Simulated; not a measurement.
# CaY: the cost of one run

Method: DFT PBE, scalar-relativistic, plane waves, PAW.

### Step 1. The system as given

It takes space group C2/m (No. 12, monoclinic). Conventional cell: a = 3.953 Å, b = 5.866 Å, c = 6.176 Å, α = 90.00°, β = 90.28°, γ = 90.00°. Ca (site symmetry 2/m) is surrounded by 6 Ca at 3.54 to 3.95 Å and 4 Y at 3.66 to 3.67 Å. Y (site symmetry 2/m) is surrounded by 6 Y at 3.54 to 3.95 Å and 4 Ca at 3.66 to 3.67 Å.

Coordinates:

```xyz
2
Lattice="1.9767 -2.9332 0.0000 1.9767 2.9332 0.0000 -0.0302 0.0000 6.1761" Properties=species:S:1:pos:R:3 pbc="T T T"
Ca    0.0000    0.0000    0.0000
Y     1.9616    0.0000    3.0881
```

The structure comes from the Materials Project (structure only).

### Step 2. A distortion that keeps the symmetry

What differs from the listed cell: strain xx, yy, zz, yz, xz, xy = -6.1, +1.9, -2.0, +0.0, +0.2, +0.0 %.

Input file input.yaml:

```yaml
crystal:
  lattice:
    - [1.8567731614, -2.9885588687, 0.0031231187]
    - [1.8567731614, 2.9885588687, 0.0031231187]
    - [-0.0186209358, 0.0, 6.05157469]
  atoms:
    - { symbol: Ca, position: [0.0, 0.0, 0.0] }
    - { symbol: "Y", position: [0.5, 0.5, 0.5] }
basis:
  ecutwfc: 420
kpoints:
  mp_grid: { grid: [12, 12, 8] }
hamiltonian:
  xc: pbe
scf:
  occupations: { method: gaussian, width: 0.1 }
output:
  forces: true
  stress: true
  eigenvalues: true
```

**Question.** How long does this run take on 1 thread of an x86-64 CPU, shared host, and how much memory does it need?

About 12 s, with a peak of 0.59 GiB.
